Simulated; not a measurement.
**wB97X/cc-pVDZ run of GaNH2F2 (SMILES [NH2][Ga]([F])[F])**

Aim: the electronic atomisation energy of GaNH2F2 at wB97X/cc-pVDZ, from 5 runs. 

Program for the calculation: unnamed code.

62 further runs of the same task are left out: 1 that didn't finish, 61 set aside as unsound or not needed. Runs told in other sessions of the task aren't counted.

## 1. The structure to begin with

The species is GaNH2F2 (6 atoms), meant as a singlet with charge 0. SMILES: `[NH2][Ga]([F])[F]`. Geometry: relaxed at PBE0-D4/def2-TZVP.

Bond lengths: N1–Ga2 1.790 Å, Ga2–F3 1.739 Å, Ga2–F4 1.739 Å, N1–H5 1.006 Å, N1–H6 1.006 Å. Angles: N1–Ga2–F3 122.4°, N1–Ga2–F4 122.4°, F3–Ga2–F4 115.1°, Ga2–N1–H5 121.0°, Ga2–N1–H6 121.0°, H5–N1–H6 112.8°.

## 2. A single-point energy at wB97X/cc-pVDZ

Contents of molecule.yaml:

```yaml
basis:
  gaussian: {orbitals: cc-pVDZ}
crystal:
  periodic: [false, false, false]
  atoms:
    - symbol: N
      position_ang: [-0.297500, 0.963700, -0.172700]
    - symbol: Ga
      position_ang: [0.284200, -0.715300, 0.042000]
    - symbol: F
      position_ang: [1.685000, -1.101600, 0.997700]
    - symbol: F
      position_ang: [-0.455300, -2.067700, -0.763400]
    - symbol: H
      position_ang: [0.025100, 1.704800, 0.425700]
    - symbol: H
      position_ang: [-1.199500, 1.152100, -0.575400]
accuracy: high
hamiltonian: {xc: {name: wB97X}}
output: {orbitals: {seedname: orbitals}}
```

Launch:

```
$ dft run molecule.yaml --threads 1 --pin off --max-ram 3480MiB --events-out events.jsonl --progress --plain --runs-dir runs
```

The program printed:

```text
Warning: RAYON_NUM_THREADS=1 ignored (pool sized by the plan → 1); use --threads N
Functional definition: wB97X
  name "wB97X"
  parameter omega = 0.3/bohr
  parameter cx = 0.157706
  parameter cx1 = 0.726479
  parameter cx2 = 1.04760
  parameter cx3 = -5.70635
  parameter cx4 = 13.2794
  parameter css1 = -4.33879
  parameter css2 = 18.2308
  parameter css3 = -31.7430
  parameter css4 = 17.2901
  parameter cos1 = 2.37031
  parameter cos2 = -11.3995
  parameter cos3 = 6.58405
  parameter cos4 = -3.78132
  exchange = spin_sum(e_x_unif_sr(omega)*poly(b97_u_x, 1 - cx, cx1, cx2, cx3, cx4)) + cx*exact_x_sr(omega)
      + exact_x_lr(omega)
  correlation = spin_sum(e_c_pw_same_spin*poly(b97_u_same, 1, css1, css2, css3, css4))
      + integral(e_c_pw_opposite_spin*poly(b97_u_opposite, 1, cos1, cos2, cos3, cos4))
1729 factors; integrals over basis functions are off by at most 4.6e-9 eV
302 factors; integrals over basis functions are off by at most 2.1e-9 eV
mean field evaluation 1: about -59329.5917 eV, gradient 5.9e1 eV
mean field evaluation 2: about -59329.2253 eV, gradient 6.5e1 eV
mean field evaluation 4: about -59336.0020 eV, gradient 1.9e0 eV
mean field evaluation 8: about -59336.0767 eV, gradient 1.0e-1 eV
mean field evaluation 16: about -59336.0768 eV, gradient 6.1e-5 eV
mean field -59336.07678647 eV, -2180.5606024652 hartree, gradient 7.5e-8 eV, S^2 0.000000; 0 other end points of the search recorded, 0 dependent functions left out
reference -59336.07678300 eV, -2180.5606023380 hartree; 29, 29 occupied and 50, 50 virtual orbitals, 1729 factors
Total energy: -59336.07678300 eV, -2180.5606023380 hartree
```

It took 24 s on 1 thread of Arm Neoverse V1, shared host; peak memory 0.45 GiB.

## 3. The F atom, same level

Contents of molecule.yaml:

```yaml
crystal:
  periodic: [false, false, false]
  atoms:
    - symbol: F
      position_ang: [0.000000, 0.000000, 0.000000]
basis:
  gaussian:
    orbitals: cc-pVDZ
magnetization:
  spin_polarized: true
  initial_magnetization: 1
hamiltonian:
  xc: {name: wB97X}
accuracy: high
```

Run the same way, it converges to -99.70543 Eh (log not shown).

## 4. The Ga atom, same level

Contents of job.yaml:

```yaml
basis:
  gaussian:
    orbitals: cc-pVDZ
crystal:
  periodic: [false, false, false]
  atoms:
    - symbol: Ga
      position_ang: [0.000000, 0.000000, 0.000000]
magnetization:
  spin_polarized: true
  initial_magnetization: 1
hamiltonian:
  xc: {name: wB97X}
accuracy: high
```

Run the same way, it converges to -1924.81598 Eh (log not shown).

## 5. The H atom at the same level

Contents of in.yaml:

```yaml
crystal:
  periodic: [false, false, false]
  atoms:
    - {symbol: H, position_ang: [0.000000, 0.000000, 0.000000]}
basis:
  gaussian:
    orbitals: cc-pVDZ
magnetization:
  spin_polarized: true
  initial_magnetization: 1
hamiltonian:
  xc: {name: wB97X}
accuracy: high
```

Launch:

```
$ dft run in.yaml --threads 1 --pin off --max-ram 3480MiB --events-out events.jsonl --progress --plain --runs-dir runs
```

The program printed:

```text
Warning: RAYON_NUM_THREADS=1 ignored (pool sized by the plan → 1); use --threads N
Functional definition: wB97X
  name "wB97X"
  parameter omega = 0.3/bohr
  parameter cx = 0.157706
  parameter cx1 = 0.726479
  parameter cx2 = 1.04760
  parameter cx3 = -5.70635
  parameter cx4 = 13.2794
  parameter css1 = -4.33879
  parameter css2 = 18.2308
  parameter css3 = -31.7430
  parameter css4 = 17.2901
  parameter cos1 = 2.37031
  parameter cos2 = -11.3995
  parameter cos3 = 6.58405
  parameter cos4 = -3.78132
  exchange = spin_sum(e_x_unif_sr(omega)*poly(b97_u_x, 1 - cx, cx1, cx2, cx3, cx4)) + cx*exact_x_sr(omega)
      + exact_x_lr(omega)
  correlation = spin_sum(e_c_pw_same_spin*poly(b97_u_same, 1, css1, css2, css3, css4))
      + integral(e_c_pw_opposite_spin*poly(b97_u_opposite, 1, cos1, cos2, cos3, cos4))
15 factors; integrals over basis functions are off by at most 4.6e-8 eV
15 factors; integrals over basis functions are off by at most 1.0e-9 eV
mean field evaluation 1: about -13.6047 eV, gradient 1.1e0 eV
mean field evaluation 2: about -13.6195 eV, gradient 2.8e-1 eV
mean field evaluation 4: about -13.6221 eV, gradient 3.7e-5 eV
mean field evaluation 8: about -13.6221 eV, gradient 1.0e-10 eV
mean field -13.62208925 eV, -0.5006025464 hartree, gradient 3.8e-9 eV, S^2 0.750000; 0 other end points of the search recorded, 0 dependent functions left out
reference -13.62208946 eV, -0.5006025542 hartree; 1, 0 occupied and 4, 5 virtual orbitals, 15 factors
Total energy: -13.62208946 eV, -0.5006025542 hartree
```

Run time: 0.5 s. Hardware: 1 thread of Arm Neoverse V1, shared host; peak memory 0.092 GiB.

## 6. The N atom at the same level

Contents of molecule.yaml:

```yaml
crystal:
  periodic: [false, false, false]
  atoms:
    - symbol: N
      position_ang: [0.000000, 0.000000, 0.000000]
basis:
  gaussian: {orbitals: cc-pVDZ}
magnetization: {spin_polarized: true, initial_magnetization: 3}
hamiltonian: {xc: {name: wB97X}}
accuracy: high
total_charge: 0
```

Run the same way, it converges to -54.57789 Eh (log not shown).

## 7. What came out

Level: wB97X/cc-pVDZ.

```
                     quantity           value
       molecule: total energy  -2180.56060 Eh
        molecule: HOMO energy       -10.57 eV
        molecule: LUMO energy         1.24 eV
      molecule: HOMO–LUMO gap        11.82 eV
         F atom: total energy    -99.70543 Eh
                 F atom: ⟨S²⟩           0.751
        Ga atom: total energy  -1924.81598 Eh
                Ga atom: ⟨S²⟩           0.752
         H atom: total energy     -0.50060 Eh
                 H atom: ⟨S²⟩           0.750
         N atom: total energy    -54.57789 Eh
                 N atom: ⟨S²⟩           3.754
electronic atomisation energy       20.536 eV
```

**Reading.** Taking the molecule apart into free atoms costs 20.54 eV (474 kcal/mol), before zero-point energy and without spin-orbit coupling.
